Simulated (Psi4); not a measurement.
**B2PLYP/def2-SVP (density fitting for correlation) run of GaHCl2O (SMILES [OH][Ga]([Cl])[Cl])**

Aim: the vertical ionisation energy of GaHCl2O at B2PLYP/def2-SVP (density fitting for correlation), from 2 runs. The job is set up through a QCSchema input.

The results are computed with Psi4 1.11.

2 further runs of the same task are left out: 1 that didn't finish, 1 set aside as unsound or not needed.

## Step 1: Starting point

GaHCl2O: 5 atoms, total charge 0, spin state singlet. SMILES: `[OH][Ga]([Cl])[Cl]`. The coordinates come from a PBE0-D4/def2-TZVP relaxation.

Bond lengths: O1–Ga2 1.765 Å, Ga2–Cl3 2.109 Å, Ga2–Cl4 2.123 Å, O1–H5 0.961 Å. Angles: O1–Ga2–Cl3 118.8°, O1–Ga2–Cl4 120.6°, Cl3–Ga2–Cl4 120.6°, Ga2–O1–H5 112.9°.

## Step 2: A single-point energy at B2PLYP/def2-SVP (density fitting for correlation)

File cl2gaho.json:

```json
{
 "schema_name": "qcschema_input",
 "schema_version": 1,
 "molecule": {
  "schema_name": "qcschema_molecule",
  "schema_version": 2,
  "symbols": ["O", "Ga", "Cl", "Cl", "H"],
  "geometry": [0.4809353, 2.55982301, 0.46468365, 0.22393255, -0.74549696, 0.10733644, 2.83458919, -3.08951324, 1.99876332, -2.66054541, -2.33626841, -2.18414545, -0.78461429, 3.47218278, -0.46487263],
  "molecular_charge": 0,
  "molecular_multiplicity": 1,
  "fix_symmetry": "c1"
 },
 "driver": "energy",
 "model": {
  "method": "b2plyp",
  "basis": "def2-SVP"
 },
 "keywords": {
  "reference": "rks",
  "puream": true,
  "e_convergence": 1e-09,
  "d_convergence": 1e-08,
  "scf_type": "pk",
  "dft_radial_points": 99,
  "dft_spherical_points": 590,
  "num_frozen_docc": 20
 }
}
```

Run with:

```bash
psi4 --qcschema cl2gaho.json -n 1 --memory 2200MB
```

stdout:

```text
Psi4 1.11 release

   => Loading Basis Set <=

    Name: DEF2-SVP
    Role: ORBITAL
    Keyword: BASIS

         ---------------------------------------------------------
                                   SCF
                              RKS Reference
                        1 Threads,   2098 MiB Core
         ---------------------------------------------------------

  ==> Geometry <==

    Molecular point group: c1
    Full point group: C1

    Geometry (in Bohr), charge = 0, multiplicity = 1:

       Center              X                  Y                   Z               Mass
    ------------   -----------------  -----------------  -----------------  -----------------
         O            0.298582814534     3.821635324054     0.414129395781    15.994914619570
         GA           0.041580064534     0.516315354054     0.056782185781    68.925573500000
         CL           2.652236704534    -1.827700925946     1.948209065781    34.968852682000
         CL          -2.842897895466    -1.074456095946    -2.234699704219    34.968852682000
         H           -0.966966775466     4.733995094054    -0.515426884219     1.007825032230

  Running in c1 symmetry.

  Rotational constants: A =      0.14099  B =      0.07112  C =      0.04727 [cm^-1]
  Rotational constants: A =   4226.81891  B =   2132.12027  C =   1417.23109 [MHz]
  Nuclear repulsion =  438.684256498237346

  Charge       = 0
  Multiplicity = 1
  Electrons    = 74
  Nalpha       = 37
  Nbeta        = 37

  ==> Algorithm <==

  SCF Algorithm Type is PK.
  DIIS enabled.
  MOM disabled.
  Fractional occupation disabled.
  Guess Type is SAD.
  Energy threshold   = 1.00e-09
  Density threshold  = 1.00e-08
  Integral threshold = 1.00e-12

  ==> Primary Basis <==

  Basis Set: DEF2-SVP
    Blend: DEF2-SVP
    Number of shells: 37
    Number of basis functions: 87
    Number of Cartesian functions: 93
    Spherical Harmonics?: true
    Max angular momentum: 2

  ==> DFT Potential <==

   => LibXC <=

    Version 7.1.2

   => Composite Functional: B2PLYP <=

    B2PLYP Double Hybrid Exchange-Correlation Functional

    Deriv               =              1
    GGA                 =           TRUE
    Meta                =          FALSE

    Exchange Hybrid     =           TRUE
    MP2 Hybrid          =           TRUE

   => Exchange Functionals <=

    0.4700     XC_GGA_X_B88

   => Exact (HF) Exchange <=

    0.5300               HF

   => Correlation Functionals <=

    0.7300     XC_GGA_C_LYP

   => MP2 Correlation <=

    0.2700       MP2

   => LibXC Density Thresholds  <==

    XC_GGA_C_LYP:  1.00E-14
    XC_GGA_X_B88:  1.00E-15

   => Molecular Quadrature <=

    Radial Scheme          =       TREUTLER
    Pruning Scheme         =           NONE
    Nuclear Scheme         =       TREUTLER

    Blocking Scheme        =         OCTREE
    BS radius alpha        =              1
    Pruning alpha          =              1
    Radial Points          =             99
    Spherical Points       =            590
    Total Points           =         276021
    Total Blocks           =           2088
    Max Points             =            256
    Max Functions          =             80
    Weights Tolerance      =       1.00E-15

  ==> Integral Setup <==

  Using in-core PK algorithm.
   Calculation information:
      Number of atoms:                   5
      Number of AO shells:              37
      Number of primitives:             83
      Number of atomic orbitals:        93
      Number of basis functions:        87

      Integral cutoff                 1.00e-12
      Number of threads:                 1

  Performing in-core PK
  Using 14657412 doubles for integral storage.
  We computed 194081 shell quartets total.
  Whereas there are 247456 unique shell quartets.

  ==> DiskJK: Disk-Based J/K Matrices <==

    J tasked:                  Yes
    K tasked:                  Yes
    wK tasked:                  No
    Memory [MiB]:             1108
    Schwarz Cutoff:          1E-12

  Cached 100.0% of DFT collocation blocks in 0.454 [GiB].

  Minimum eigenvalue in the overlap matrix is 2.3830694835E-02.
  Reciprocal condition number of the overlap matrix is 6.0280220263E-03.
    Using symmetric orthogonalization.

  ==> Pre-Iterations <==

  SCF Guess: Superposition of Atomic Densities via on-the-fly atomic UHF (no occupation information).

   -------------------------
    Irrep   Nso     Nmo
   -------------------------
     A         87      87
   -------------------------
    Total      87      87
   -------------------------

  ==> Iterations <==

                        Total Energy        Delta E     RMS |[F,P]|

   @RKS iter SAD: -2915.82875756587691   -2.91583e+03   0.00000e+00
   @RKS iter   1: -2918.08820955140118   -2.25945e+00   2.79855e-02 DIIS/ADIIS
   @RKS iter   2: -2914.07081975866959    4.01739e+00   6.33891e-02 DIIS/ADIIS
   @RKS iter   3: -2919.60962905518045   -5.53881e+00   6.47770e-03 DIIS/ADIIS
   @RKS iter   4: -2919.67763613486522   -6.80071e-02   1.45581e-03 DIIS/ADIIS
   @RKS iter   5: -2919.68335524566191   -5.71911e-03   4.12110e-04 DIIS/ADIIS
   @RKS iter   6: -2919.68379866620307   -4.43421e-04   6.14912e-05 DIIS
   @RKS iter   7: -2919.68381264950494   -1.39833e-05   1.88836e-05 DIIS
   @RKS iter   8: -2919.68381421492040   -1.56542e-06   2.39560e-06 DIIS
   @RKS iter   9: -2919.68381424642530   -3.15049e-08   5.47764e-07 DIIS
   @RKS iter  10: -2919.68381424875088   -2.32558e-09   1.28455e-07 DIIS
   @RKS iter  11: -2919.68381424884501   -9.41327e-11   2.96686e-08 DIIS
   @RKS iter  12: -2919.68381424885501   -1.00044e-11   6.97187e-09 DIIS
  Energy and wave function converged.

  ==> Post-Iterations <==

   Electrons on quadrature grid:
      Ntotal   =   74.0000022270 ; deviation = 2.227e-06

    Orbital Energies [Eh]
    ---------------------

    Doubly Occupied:

       1A   -375.208925     2A   -102.885561     3A   -102.883492
       4A    -46.901368     5A    -41.491247     6A    -41.487753
       7A    -41.486537     8A    -19.742261     9A     -9.918897
      10A     -9.916984    11A     -7.563615    12A     -7.561805
      13A     -7.559353    14A     -7.558925    15A     -7.557402
      16A     -7.556881    17A     -5.937117    18A     -4.147719
      19A     -4.142365    20A     -4.139476    21A     -1.136999
      22A     -1.063395    23A     -1.060621    24A     -1.055682
      25A     -1.053838    26A     -1.032851    27A     -0.931683
      28A     -0.918015    29A     -0.589309    30A     -0.509912
      31A     -0.450602    32A     -0.425566    33A     -0.424941
      34A     -0.394883    35A     -0.391868    36A     -0.389536
      37A     -0.383157

    Virtual:

      38A     -0.003288    39A      0.012969    40A      0.099089
      41A      0.136249    42A      0.145997    43A      0.185366
      44A      0.287219    45A      0.300086    46A      0.331200
      47A      0.385725    48A      0.442237    49A      0.479672
      50A      0.519920    51A      0.613893    52A      0.691413
      53A      0.717242    54A      0.741136    55A      0.873315
      56A      0.873989    57A      0.876378    58A      0.884835
      59A      0.895951    60A      0.916635    61A      0.926190
      62A      0.928911    63A      0.998049    64A      1.026422
      65A      1.055087    66A      1.077709    67A      1.086669
      68A      1.129931    69A      1.135884    70A      1.232422
      71A      1.311324    72A      1.373913    73A      1.417174
      74A      1.457740    75A      1.557250    76A      1.767261
      77A      2.129063    78A      2.147115    79A      2.159746
      80A      2.240677    81A      2.314289    82A      2.408477
      83A      2.820105    84A      3.052656    85A      3.106426
      86A      3.273282    87A      3.865340

    Final Occupation by Irrep:
              A
    DOCC [    37 ]
    NA   [    37 ]
    NB   [    37 ]

  @RKS Final Energy: -2919.68381424885501

   => Energetics <=

    Nuclear Repulsion Energy =            438.6842564982373460
    One-Electron Energy =               -4933.4966281971646822
    Two-Electron Energy =                1642.1237576575831554
    DFT Exchange-Correlation Energy =     -66.9952002075106918
    Empirical Dispersion Energy =           0.0000000000000000
    VV10 Nonlocal Energy =                  0.0000000000000000
    Total Energy =                      -2919.6838142488550147

Computation Completed

Properties will be evaluated at   0.000000,   0.000000,   0.000000 [a0]

Properties computed using the SCF density matrix

 Multipole Moments:

 ------------------------------------------------------------------------------------
     Multipole            Electronic (a.u.)      Nuclear  (a.u.)        Total (a.u.)
 ------------------------------------------------------------------------------------

 L = 1.  Multiply by 2.5417464519 to convert [e a0] to [Debye]
 Dipole X            :          0.1303556           -0.5305625           -0.4002069
 Dipole Y            :         -1.6036033            1.9761843            0.3725810
 Dipole Z            :          0.0223714           -0.3124848           -0.2901134
 Magnitude           :                                                    0.6189895

 ------------------------------------------------------------------------------------

	total time  =          7 seconds =       0.12 minutes

   => Loading Basis Set <=

    Name: (DEF2-SVP AUX)
    Role: RIFIT
    Keyword: DF_BASIS_MP2

	 --------------------------------------------------------
	                          DF-MP2
	      2nd-Order Density-Fitted Moller-Plesset Theory
	              RMP2 Wavefunction,   1 Threads

	 --------------------------------------------------------

   => Auxiliary Basis Set <=

  Basis Set: (DEF2-SVP AUX)
    Blend: DEF2-SVP-RI
    Number of shells: 95
    Number of basis functions: 313
    Number of Cartesian functions: 380
    Spherical Harmonics?: true
    Max angular momentum: 4

	 --------------------------------------------------------
	                 NBF =    87, NAUX =   313
	 --------------------------------------------------------
	   CLASS    FOCC     OCC    AOCC    AVIR     VIR    FVIR
	   PAIRS      20      37      17      50      50       0
	 --------------------------------------------------------

	-----------------------------------------------------------
	 ==================> DF-MP2 Energies <====================
	-----------------------------------------------------------
	 Reference Energy          =   -2919.6838142488550147 [Eh]
	 Singles Energy            =      -0.0000000000000000 [Eh]
	 Same-Spin Energy          =      -0.2375190230792718 [Eh]
	 Opposite-Spin Energy      =      -0.5684764298766615 [Eh]
	 Correlation Energy        =      -0.8059954529559332 [Eh]
	 Total Energy              =   -2920.4898097018108274 [Eh]
	-----------------------------------------------------------
	 ================> DF-SCS-MP2 Energies <==================
	-----------------------------------------------------------
	 SCS Same-Spin Scale       =       0.3333333333333333 [-]
	 SCS Opposite-Spin Scale   =       1.2000000000000000 [-]
	 SCS Same-Spin Energy      =      -0.0791730076930906 [Eh]
	 SCS Opposite-Spin Energy  =      -0.6821717158519938 [Eh]
	 SCS Correlation Energy    =      -0.7613447235450843 [Eh]
	 SCS Total Energy          =   -2920.4451589723998950 [Eh]
	-----------------------------------------------------------

    B2PLYP Energy Summary
    ---------------------
    DFT Reference Energy                  = -2919.6838142488550147
    Scaled MP2 Correlation                =    -0.2176187722981020
    @Final double-hybrid DFT total energy = -2919.9014330211530250

	total time  =          0 seconds =       0.00 minutes

    Psi4 run time: 0:00:07.78
```

The result, in JSON:

```text
{
 "driver": "energy",
 "model": {
  "method": "b2plyp",
  "basis": "def2-SVP"
 },
 "success": true,
 "return_result": -2919.901433021153,
 "properties": {
  "calcinfo_nbasis": 87,
  "calcinfo_nmo": 87,
  "calcinfo_nalpha": 37,
  "calcinfo_nbeta": 37,
  "calcinfo_natom": 5,
  "nuclear_repulsion_energy": 438.68425649823735,
  "return_energy": -2919.901433021153,
  "scf_one_electron_energy": -4933.496628197165,
  "scf_two_electron_energy": 1642.1237576575832,
  "scf_xc_energy": -66.99520020751069,
  "scf_dipole_moment": [-0.4002069369049606, 0.3725809942110363, -0.29011341523615797],
  "scf_total_energy": -2919.683814248855,
  "scf_iterations": 12
 }
}
```

Run time: 9 s. Hardware: 1 thread of AMD EPYC 7R43 (Zen 3), shared host; peak memory 0.81 GiB.

(Continued in part 2 of 2.)
